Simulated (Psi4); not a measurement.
# Two attempts at CH3NSn (Sn(CN)H3)

Aim: the energy of CH3NSn (Sn(CN)H3) at wB97X-3c/vDZP (density fitting, core potential).

The calculation is run with Psi4 1.11.

8 further runs of the same task are left out: 2 that didn't finish, 6 set aside as unsound or not needed.

**1. Starting point**

CH3NSn: 6 atoms, total charge 0, spin state singlet. SMILES: `[H][Sn]([H])([H])[C]#N`. Geometry: a GFN2-xTB relaxation, a rough one for these elements and not checked as a minimum.

Bond lengths: Sn1–C2 2.085 Å, C2–N3 1.142 Å, Sn1–H4 1.653 Å, Sn1–H5 1.654 Å, Sn1–H6 1.653 Å. Angles: Sn1–C2–N3 179.7°, C2–Sn1–H4 107.0°, C2–Sn1–H5 107.1°, C2–Sn1–H6 107.0°, H4–Sn1–H5 111.7°, H4–Sn1–H6 111.8°, H5–Sn1–H6 111.7°.

**2. Try one**

Contents of ch3nsn.xyz:

```xyz
6
CH3NSn
Sn    -0.010460    -0.006080    -0.642850
C      0.020990     0.015810     1.442250
N      0.043070     0.024080     2.584360
H      1.562680    -0.004980    -1.151110
H     -0.812930     1.354320    -1.132680
H     -0.803360    -1.383140    -1.099970
```

Contents of run.py:

```python
import psi4

psi4.set_memory('1600 MB')
psi4.set_num_threads(1)
psi4.set_output_file('psi4.out', False)

with open('ch3nsn.xyz') as f:
    atoms = ''.join(f.readlines()[2:])
molecule = psi4.geometry('0 1\n' + atoms + '')

psi4.set_options({
    'diis': False,
    'scf_initial_accelerator': 'none',
    'guess': 'core',
    'maxiter': 75,
})

e_tot = psi4.energy('wb97x-3c')
print('E =', round(e_tot, 9))
```

Started as:

```bash
$ python run.py
```

psi4.out:

```text
Psi4 1.11 release

   => Loading Basis Set <=

    Name: VDZP
    Role: ORBITAL
    Keyword: BASIS

    !!!  WARNING: ECP capability is in beta. Please check occupations closely.  !!!

   => WB97X3C: Empirical Dispersion <=

        a1 =       0.246400
        a2 =       4.737000
       alp =      16.000000
        s6 =       1.000000
        s8 =       0.000000
        s9 =       1.000000
        ga =       3.000000
        gc =       2.000000
        wf =       6.000000

         ---------------------------------------------------------
                                   SCF
                              RKS Reference
                        1 Threads,   1525 MiB Core
         ---------------------------------------------------------

  ==> Geometry <==

    Molecular point group: c1
    Full point group: C1

    Geometry (in Angstrom), charge = 0, multiplicity = 1:

[... 91 lines left out ...]
    Weights Tolerance      =       1.00E-15
[... 53 lines left out ...]
  ==> Iterations <==

                           Total Energy        Delta E     RMS |[F,P]|

   @DF-RKS iter   1:     1.13489754808198    1.13490e+00   7.54438e-02
   @DF-RKS iter   2:     7.26338246678262    6.12848e+00   4.41499e-02
   @DF-RKS iter   3:     2.54262189680360   -4.72076e+00   7.51956e-02
[... 6 lines of this table left out ...]
   @DF-RKS iter  10:     7.04100537689383    4.48558e+00   4.38174e-02
[... 55 lines of further cycles ...]
   @DF-RKS iter  66:     7.04100522646768    4.48558e+00   4.38174e-02
   @DF-RKS iter  67:     2.55542905073125   -4.48558e+00   7.52089e-02
   @DF-RKS iter  68:     7.04100522646772    4.48558e+00   4.38174e-02
[... 6 lines of this table left out ...]
   @DF-RKS iter  75:     2.55542905073116   -4.48558e+00   7.52089e-02

PsiException: Could not converge SCF iterations in 75 iterations.

  Failed to converge.
```

Standard output:

```text
Traceback (most recent call last):
  File "run.py", line 18, in <module>
    e_tot = psi4.energy('wb97x-3c')
psi4.driver.p4util.exceptions.SCFConvergenceError: Could not converge SCF iterations in 75 iterations.
```

Wall time 21 s (1 thread of Intel Xeon at 2.80GHz (Skylake/Cascade Lake), shared host); peak memory 0.41 GiB.

**3. What went wrong**

The iterations ended before the threshold was met.

The telling line is `psi4.driver.p4util.exceptions.SCFConvergenceError: Could not converge SCF iterations in 75 iterations.`. What is wrong: the convergence aids are set badly. The sound input differs in these keys, not all of which need be the cause: diis at its default in place of no; scf initial accelerator at its default in place of none; starting guess at its default in place of core.

**4. Second attempt**

ch3nsn.xyz is that of step 2.

Contents of calc.py:

```python
import psi4

psi4.set_memory(1600000000)
psi4.set_num_threads(1)
psi4.set_output_file('run.log', False)

with open('ch3nsn.xyz') as f:
    atoms = ''.join(f.readlines()[2:])
geom = psi4.geometry('0 1\n' + atoms + '')

e, wfn = psi4.energy('WB97X-3C', molecule=geom, return_wfn=True)
print('E =', round(e, 9))
```

Started as:

```bash
$ python calc.py
```

run.log:

```text
[...]
    !!!  WARNING: ECP capability is in beta. Please check occupations closely.  !!!
[...]
  Running in c1 symmetry.
[...]
  Nuclear repulsion =   25.095221108435133
[...]
  Multiplicity = 1
[...]
  Nalpha       = 8
  Nbeta        = 8
[...]
    Number of basis functions: 54
[...]
   @DF-RKS iter   1:   -20.51324588713122   -1.51067e+00   1.30443e-02 ADIIS/DIIS
[...]
   @DF-RKS iter   8:   -20.78110350219204   -9.90106e-09   3.82389e-07 DIIS
[...]
    Orbital Energies [Eh]
    ---------------------
    Doubly Occupied:
       1A     -1.038816     2A     -0.712016     3A     -0.555123
       4A     -0.483253     5A     -0.483164     6A     -0.467408
       7A     -0.446072     8A     -0.446033
[...]
  @DF-RKS Final Energy:   -20.78110350219204
   => Energetics <=
    Nuclear Repulsion Energy =             25.0952211084351333
    One-Electron Energy =                 -80.5592515735743717
    Two-Electron Energy =                  38.0544870480120778
    DFT Exchange-Correlation Energy =      -3.3671006014263654
    Empirical Dispersion Energy =          -0.0044594836385112
    VV10 Nonlocal Energy =                  0.0000000000000000
    Total Energy =                        -20.7811035021920354
[...]
 Multipole Moments:
 ------------------------------------------------------------------------------------
     Multipole            Electronic (a.u.)      Nuclear  (a.u.)        Total (a.u.)
 ------------------------------------------------------------------------------------
 L = 1.  Multiply by 2.5417464519 to convert [e a0] to [Debye]
 Dipole X            :         -0.5055071            0.4772514           -0.0282557
 Dipole Y            :         -0.3008712            0.2851429           -0.0157283
 Dipole Z            :        -31.2585804           29.5470871           -1.7114933
 Magnitude           :                                                    1.7117988
[...]
```

The script printed:

```text
E = -20.781103502
```

It took 6.9 s on 1 thread of Intel Xeon at 2.80GHz (Skylake/Cascade Lake), shared host; peak memory 0.45 GiB.

**5. Summary of results**

Level: wB97X-3c/vDZP (density fitting, core potential).

| quantity | value |
| --- | --- |
| total energy | -20.78110 Eh |
| dipole moment | 4.35 D |
| HOMO energy | -12.14 eV |
| LUMO energy | 1.72 eV |
| HOMO–LUMO gap | 13.85 eV |
